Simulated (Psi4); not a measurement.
# [SiCl3]+ (SMILES Cl[Si+](Cl)Cl) at MP3/aug-cc-pVDZ, part 2 of 2

Psi4 1.11.

## (3) The distorted shape at the same level

job.py reads:

```python
import psi4

psi4.set_memory('2200 MB')
psi4.set_num_threads(1)
psi4.set_output_file('psi4.out', False)

mol = psi4.geometry("""
1 1
Cl    -2.87919050    -1.54221494     2.28074447
Si     0.06122335    -0.36642734     0.40802589
Cl     3.40981804    -1.63159898     1.25764675
Cl    -0.40818084     2.44152615    -2.72177254
units au
symmetry c1
""")

psi4.set_options({
    'basis': 'aug-cc-pVDZ',
    'puream': True,
    'e_convergence': 1e-09,
    'd_convergence': 1e-08,
    'scf_type': 'pk',
    'num_frozen_docc': 20,
    'mp_type': 'conv',
})

e = psi4.energy('mp3')
print('E =', round(e, 9))
```

Command:

```bash
python job.py
```

psi4.out:

```text
Psi4 1.11 release

   => Loading Basis Set <=

    Name: AUG-CC-PVDZ
    Role: ORBITAL
    Keyword: BASIS

         ---------------------------------------------------------
                                   SCF
                              RHF Reference
                        1 Threads,   2098 MiB Core
         ---------------------------------------------------------

  ==> Geometry <==

    Molecular point group: c1
    Full point group: C1

    Geometry (in Bohr), charge = 1, multiplicity = 1:

       Center              X                  Y                   Z               Mass
    ------------   -----------------  -----------------  -----------------  -----------------
         CL          -2.924302665728    -1.272363693740     1.979943141730    34.968852682000
         SI           0.016111184272    -0.096576093740     0.107224561730    27.976926534650
         CL           3.364705874272    -1.361747733740     0.956845421730    34.968852682000
         CL          -0.453293005728     2.711377396260    -3.022573868270    34.968852682000

  Running in c1 symmetry.

  Rotational constants: A =      0.08479  B =      0.07001  C =      0.03835 [cm^-1]
  Rotational constants: A =   2541.96535  B =   2098.94931  C =   1149.65623 [MHz]
  Nuclear repulsion =  315.293458596224582

  Charge       = 1
  Multiplicity = 1
  Electrons    = 64
  Nalpha       = 32
  Nbeta        = 32

  ==> Algorithm <==

  SCF Algorithm Type is PK.
  DIIS enabled.
  MOM disabled.
  Fractional occupation disabled.
  Guess Type is SAD.
  Energy threshold   = 1.00e-09
  Density threshold  = 1.00e-08
  Integral threshold = 1.00e-12

  ==> Primary Basis <==

  Basis Set: AUG-CC-PVDZ
    Blend: AUG-CC-PVDZ
    Number of shells: 44
    Number of basis functions: 108
    Number of Cartesian functions: 116
    Spherical Harmonics?: true
    Max angular momentum: 2

  ==> Integral Setup <==

  Using in-core PK algorithm.
   Calculation information:
      Number of atoms:                   4
      Number of AO shells:              44
      Number of primitives:            212
      Number of atomic orbitals:       116
      Number of basis functions:       108

      Integral cutoff                 1.00e-12
      Number of threads:                 1

  Performing in-core PK
  Using 34650882 doubles for integral storage.
  We computed 475271 shell quartets total.
  Whereas there are 490545 unique shell quartets.

  ==> DiskJK: Disk-Based J/K Matrices <==

    J tasked:                  Yes
    K tasked:                  Yes
    wK tasked:                  No
    Memory [MiB]:             1573
    Schwarz Cutoff:          1E-12

  Minimum eigenvalue in the overlap matrix is 1.6096332951E-03.
  Reciprocal condition number of the overlap matrix is 2.6972138196E-04.
    Using symmetric orthogonalization.

  ==> Pre-Iterations <==

  SCF Guess: Superposition of Atomic Densities via on-the-fly atomic UHF (no occupation information).

   -------------------------
    Irrep   Nso     Nmo
   -------------------------
     A        108     108
   -------------------------
    Total     108     108
   -------------------------

  ==> Iterations <==

                        Total Energy        Delta E     RMS |[F,P]|

   @RHF iter SAD: -1667.40926829005616   -1.66741e+03   0.00000e+00
   @RHF iter   1: -1667.17136239890965    2.37906e-01   3.00628e-03 ADIIS/DIIS
   @RHF iter   2: -1667.22621637465386   -5.48540e-02   1.92885e-03 ADIIS/DIIS
   @RHF iter   3: -1667.25335748840348   -2.71411e-02   2.34788e-04 ADIIS/DIIS
   @RHF iter   4: -1667.25425060505268   -8.93117e-04   6.73164e-05 DIIS
   @RHF iter   5: -1667.25436064045994   -1.10035e-04   2.23781e-05 DIIS
   @RHF iter   6: -1667.25437498723340   -1.43468e-05   6.06919e-06 DIIS
   @RHF iter   7: -1667.25437603976707   -1.05253e-06   1.71812e-06 DIIS
   @RHF iter   8: -1667.25437612720452   -8.74375e-08   5.47212e-07 DIIS
   @RHF iter   9: -1667.25437613420104   -6.99652e-09   1.55780e-07 DIIS
   @RHF iter  10: -1667.25437613474332   -5.42286e-10   2.87198e-08 DIIS
   @RHF iter  11: -1667.25437613475333   -1.00044e-11   7.73759e-09 DIIS
  Energy and wave function converged.

  ==> Post-Iterations <==

    Orbital Energies [Eh]
    ---------------------

    Doubly Occupied:

       1A   -105.105220     2A   -105.105216     3A   -105.074786
       4A    -69.215654     5A    -10.832351     6A    -10.832346
       7A    -10.795775     8A     -8.299603     9A     -8.299600
      10A     -8.296324    11A     -8.296321    12A     -8.295952
      13A     -8.295948    14A     -8.262942    15A     -8.259812
      16A     -8.259586    17A     -6.544297    18A     -4.651732
      19A     -4.650964    20A     -4.649139    21A     -1.396058
      22A     -1.362345    23A     -1.297460    24A     -0.930797
      25A     -0.819099    26A     -0.790748    27A     -0.761785
      28A     -0.722287    29A     -0.718975    30A     -0.717640
      31A     -0.681131    32A     -0.676257

    Virtual:

      33A     -0.196936    34A     -0.192319    35A     -0.085663
      36A     -0.066923    37A     -0.063604    38A     -0.061618
      39A     -0.038713    40A     -0.020859    41A     -0.016656
      42A      0.005194    43A      0.006411    44A      0.014482
      45A      0.015942    46A      0.042073    47A      0.048393
      48A      0.050855    49A      0.055194    50A      0.059010
      51A      0.062898    52A      0.064721    53A      0.109704
      54A      0.113935    55A      0.118240    56A      0.200733
      57A      0.203207    58A      0.253623    59A      0.259590
      60A      0.262358    61A      0.268926    62A      0.292875
      63A      0.298677    64A      0.329155    65A      0.338355
      66A      0.350806    67A      0.359426    68A      0.381230
      69A      0.384213    70A      0.396294    71A      0.414866
      72A      0.425326    73A      0.433899    74A      0.560976
      75A      0.571306    76A      0.582168    77A      0.584380
      78A      0.586752    79A      0.661421    80A      0.750535
      81A      0.765948    82A      0.779592    83A      0.782909
      84A      0.788324    85A      0.799346    86A      0.887130
      87A      0.906842    88A      0.946035    89A      0.988997
      90A      1.004634    91A      1.184894    92A      1.193429
      93A      1.197361    94A      1.216121    95A      1.228572
      96A      1.232322    97A      1.238386    98A      1.239833
      99A      1.266464   100A      1.287254   101A      1.298575
     102A      1.306587   103A      1.326272   104A      1.340612
     105A      1.351706   106A      1.433588   107A      1.499130
     108A      1.659396

    Final Occupation by Irrep:
              A
    DOCC [    32 ]
    NA   [    32 ]
    NB   [    32 ]

  @RHF Final Energy: -1667.25437613475333

   => Energetics <=

    Nuclear Repulsion Energy =            315.2934585962245819
    One-Electron Energy =               -2919.2993695400718934
    Two-Electron Energy =                 936.7515348090937550
    Total Energy =                      -1667.2543761347533291

Computation Completed

Properties will be evaluated at   0.000000,   0.000000,   0.000000 [a0]

Properties computed using the SCF density matrix

 Multipole Moments:

 ------------------------------------------------------------------------------------
     Multipole            Electronic (a.u.)      Nuclear  (a.u.)        Total (a.u.)
 ------------------------------------------------------------------------------------

 L = 1.  Multiply by 2.5417464519 to convert [e a0] to [Debye]
 Dipole X            :          0.0522903            0.0064300            0.0587203
 Dipole Y            :         -0.3128256           -0.0385438           -0.3513694
 Dipole Z            :          0.3484648            0.0427937            0.3912585
 Magnitude           :                                                    0.5291425

 ------------------------------------------------------------------------------------

	total time  =         20 seconds =       0.33 minutes
 MINTS: Wrapper to libmints.

   Calculation information:
      Number of threads:                 1
      Number of atoms:                   4
      Number of AO shells:              44
      Number of SO shells:              44
      Number of primitives:            212
      Number of atomic orbitals:       116
      Number of basis functions:       108

      Number of irreps:                  1
      Integral cutoff                 1.00e-12
      Number of functions per irrep: [ 108 ]

 OEINTS: Overlap, kinetic, potential, dipole, and quadrupole integrals
         stored in file 35.

      Computing two-electron integrals...done
      Computed 16646285 non-zero two-electron integrals.
        Stored in file 33.

  Module OCC Options:
  ----------------------------------------------------------------------------
  ACTIVE                        => (empty)
  BASIS_RELATIVISTIC            => (empty)
  BENCH                         => (empty)
  CACHELEVEL                    => (empty)
  CCL_ENERGY                    => (empty)
  CC_MAXITER                    => (empty)
  CC_TYPE                       => (empty)
  CEPA_OS_SCALE                 => (empty)
  CEPA_SOS_SCALE                => (empty)
  CEPA_SS_SCALE                 => (empty)
  CEPA_TYPE                     => (empty)
  CI_TYPE                       => (empty)
  CUBEPROP_BASIS_FUNCTIONS      => (empty)
  CUBEPROP_FILEPATH             => (empty)
  CUBEPROP_ISOCONTOUR_THRESHOLD => (empty)
  CUBEPROP_ORBITALS             => (empty)
  CUBEPROP_TASKS                => (empty)
  CUBIC_BASIS_TOLERANCE         => (empty)
  CUBIC_BLOCK_MAX_POINTS        => (empty)
  CUBIC_GRID_OVERAGE            => (empty)
  CUBIC_GRID_SPACING            => (empty)
  CUTOFF                        => (empty)
  DDX                           => (empty)
  DEBUG                         => (empty)
  DERTYPE                       => (empty)
  DF_BASIS_CC                   => (empty)
  DIE_IF_NOT_CONVERGED          => (empty)
  DIIS_MAX_VECS                 => (empty)
  DIIS_MIN_VECS                 => (empty)
  DKH_ORDER                     => (empty)
  DOCC                          => (empty)
  DO_DIIS                       => (empty)
  DO_LEVEL_SHIFT                => (empty)
  DO_SCS                        => (empty)
  DO_SOS                        => (empty)
  E3_SCALE                      => (empty)
  EA_POLES                      => (empty)
  EKT_EA                        => (empty)
  EKT_IP                        => (empty)
  EP_EA_POLES                   => (empty)
  EP_IP_POLES                   => (empty)
  EP_MAXITER                    => (empty)
  EXTERNAL_POTENTIAL_SYMMETRY   => (empty)
  E_CONVERGENCE                 => 1e-09           !
  FREEZE_CORE                   => (empty)
  FREEZE_CORE_POLICY            => (empty)
  FROZEN_DOCC                   => (empty)
  FROZEN_UOCC                   => (empty)
  INTEGRAL_PACKAGE              => (empty)
  IP_POLES                      => (empty)
  LEVEL_SHIFT                   => (empty)
  LITERAL_CFOUR                 => (empty)
  LS_THC_BASIS_TOLERANCE        => (empty)
  LS_THC_DF                     => (empty)
  LS_THC_PRUNING_SCHEME         => (empty)
  LS_THC_RADIAL_POINTS          => (empty)
  LS_THC_SPHERICAL_POINTS       => (empty)
  LS_THC_S_EPSILON              => (empty)
  LS_THC_WEIGHTS_TOLERANCE      => (empty)
  MAT_NUM_COLUMN_PRINT          => (empty)
  MAX_MOGRAD_CONVERGENCE        => (empty)
  MAX_RADIAL_MOMENT             => (empty)
  MBIS_D_CONVERGENCE            => (empty)
  MBIS_MAXITER                  => (empty)
  MBIS_PRUNING_SCHEME           => (empty)
  MBIS_RADIAL_POINTS            => (empty)
  MBIS_SPHERICAL_POINTS         => (empty)
  MOGRAD_DAMPING                => (empty)
  MOLDEN_WITH_VIRTUAL           => (empty)
  MO_MAXITER                    => (empty)
  MO_READ                       => (empty)
  MO_STEP_MAX                   => (empty)
  MO_WRITE                      => (empty)
  MP2_OS_SCALE                  => (empty)
  MP2_SOS_SCALE                 => (empty)
  MP2_SOS_SCALE2                => (empty)
  MP2_SS_SCALE                  => (empty)
  MP2_TYPE                      => (empty)
  MP_TYPE                       => CONV            !
  NAT_ORBS                      => (empty)
  NUM_FROZEN_DOCC               => 20              !
  NUM_FROZEN_UOCC               => (empty)
  NUM_GPUS                      => (empty)
  OCC_ORBS_PRINT                => (empty)
  OEPROP                        => (empty)
  OPT_METHOD                    => (empty)
  ORBITAL_OPTIMIZER_PACKAGE     => (empty)
  ORB_OPT                       => FALSE           !
  ORB_RESP_SOLVER               => (empty)
  ORTH_TYPE                     => (empty)
  OS_SCALE                      => (empty)
  PARENT_SYMMETRY               => (empty)
  PCG_BETA_TYPE                 => (empty)
  PCG_CONVERGENCE               => (empty)
  PCG_MAXITER                   => (empty)
  PCM                           => (empty)
  PE                            => (empty)
  PRINT                         => (empty)
  PRINT_NOONS                   => (empty)
  PROPERTIES                    => (empty)
  PROPERTIES_ORIGIN             => (empty)
  PUREAM                        => TRUE            !
  QC_MODULE                     => (empty)
  RAS1                          => (empty)
  RAS2                          => (empty)
  RAS3                          => (empty)
  RAS4                          => (empty)
  RELATIVISTIC                  => (empty)
  RELAXED                       => (empty)
  REMP_A                        => (empty)
  RESTRICTED_DOCC               => (empty)
  RESTRICTED_UOCC               => (empty)
  RMS_MOGRAD_CONVERGENCE        => (empty)
  R_CONVERGENCE                 => (empty)
  SCF_TYPE                      => PK              !
  SCREENING                     => (empty)
  SCS_TYPE                      => (empty)
  SOCC                          => (empty)
  SOS_TYPE                      => (empty)
  SPIN_SCALE_TYPE               => NONE            !
  SS_SCALE                      => (empty)
  SYMMETRIZE                    => (empty)
  TPDM_ABCD_TYPE                => (empty)
  WFN                           => (empty)
  WFN_TYPE                      => OMP3            !
  WRITER_FILE_LABEL             => (empty)
  ZORA_BASIS_TOLERANCE          => (empty)
  ZORA_NR_DEBUG                 => (empty)
  ZORA_PRUNING_SCHEME           => (empty)
  ZORA_RADIAL_POINTS            => (empty)
  ZORA_SPHERICAL_POINTS         => (empty)

 ==============================================================================
 ==============================================================================
 ==============================================================================

                             MP3

 ==============================================================================
 ==============================================================================
 ==============================================================================

	MO spaces per irreps...

	IRREP   FC    OCC   VIR  FV
	==============================
	   A    20    12    76    0
	==============================

	Computing MP2 energy using SCF MOs (Canonical MP2)...
	==============================================================================
	Nuclear Repulsion Energy (a.u.)    :   315.29345859622458
	SCF Energy (a.u.)                  : -1667.25437613475333
	REF Energy (a.u.)                  : -1667.25437613475333
	Alpha-Alpha Contribution (a.u.)    :    -0.06987975605512
	Alpha-Beta Contribution (a.u.)     :    -0.37219011904715
	Beta-Beta Contribution (a.u.)      :    -0.06987975605512
	Scaled_SS Correlation Energy (a.u.):    -0.04658650403674
	Scaled_OS Correlation Energy (a.u.):    -0.44662814285658
	SCS-MP2 Total Energy (a.u.)        : -1667.74759078164675
	SOS-MP2 Total Energy (a.u.)        : -1667.73822328951451
	SCSN-MP2 Total Energy (a.u.)       : -1667.50035287606715
	SCS-MP2-VDW Total Energy (a.u.)    : -1667.80065924318910
	SOS-PI-MP2 Total Energy (a.u.)     : -1667.77544230141939
	MP2 Correlation Energy (a.u.)      :    -0.51194963115738
	MP2 Total Energy (a.u.)            : -1667.76632576591078
	==============================================================================

	Computing MP3 energy using SCF MOs (Canonical MP3)...
	==============================================================================
	Nuclear Repulsion Energy (a.u.)    :   315.29345859622458
	SCF Energy (a.u.)                  : -1667.25437613475333
	REF Energy (a.u.)                  : -1667.25437613475333
	Alpha-Alpha Contribution (a.u.)    :    -0.06837187890971
	Alpha-Beta Contribution (a.u.)     :    -0.41140398014110
	Beta-Beta Contribution (a.u.)      :    -0.06837187890971
	MP2.5 Correlation Energy (a.u.)    :    -0.53004868455901
	MP2.5 Total Energy (a.u.)          : -1667.78442481931233
	SCS-MP3 Total Energy (a.u.)        : -1667.75664030834741
	3rd Order Energy (a.u.)            :    -0.03619810680311
	MP3 Correlation Energy (a.u.)      :    -0.54814773796051
	MP3 Total Energy (a.u.)            : -1667.80252387271389
	==============================================================================

	total time  =          8 seconds =       0.13 minutes
```

Standard output:

```text
E = -1667.802523873
```

It took 51 s on 1 thread of AMD EPYC 7R43 (Zen 3), shared host; peak memory 0.96 GiB.

## (4) What came out

The summary covers parts 1 to 2.

At MP3/aug-cc-pVDZ, 20 core orbitals frozen:

| quantity | value |
| --- | --- |
| first shape: total energy | -1667.82231 Eh |
| first shape: HOMO energy (Hartree–Fock orbitals) | -18.80 eV |
| first shape: LUMO energy (Hartree–Fock orbitals) | -4.91 eV |
| first shape: HOMO–LUMO gap (Hartree–Fock orbitals) | 13.90 eV |
| first shape: correlation energy (20 core orbitals frozen) | -543.4 mEh |
| distorted shape: total energy | -1667.80252 Eh |
| distorted shape: HOMO energy (Hartree–Fock orbitals) | -18.40 eV |
| distorted shape: LUMO energy (Hartree–Fock orbitals) | -5.36 eV |
| distorted shape: HOMO–LUMO gap (Hartree–Fock orbitals) | 13.04 eV |
| distorted shape: correlation energy (20 core orbitals frozen) | -548.1 mEh |
| energy change with the Si2–Cl4 bond stretched from 1.947 to 2.239 Å | 0.538 eV |

**Reading.** With the Si2–Cl4 bond stretched from 1.947 to 2.239 Å the energy rises by 0.54 eV (51.9 kJ/mol). The first shape isn't relaxed at this level, so the change isn't measured from a minimum.
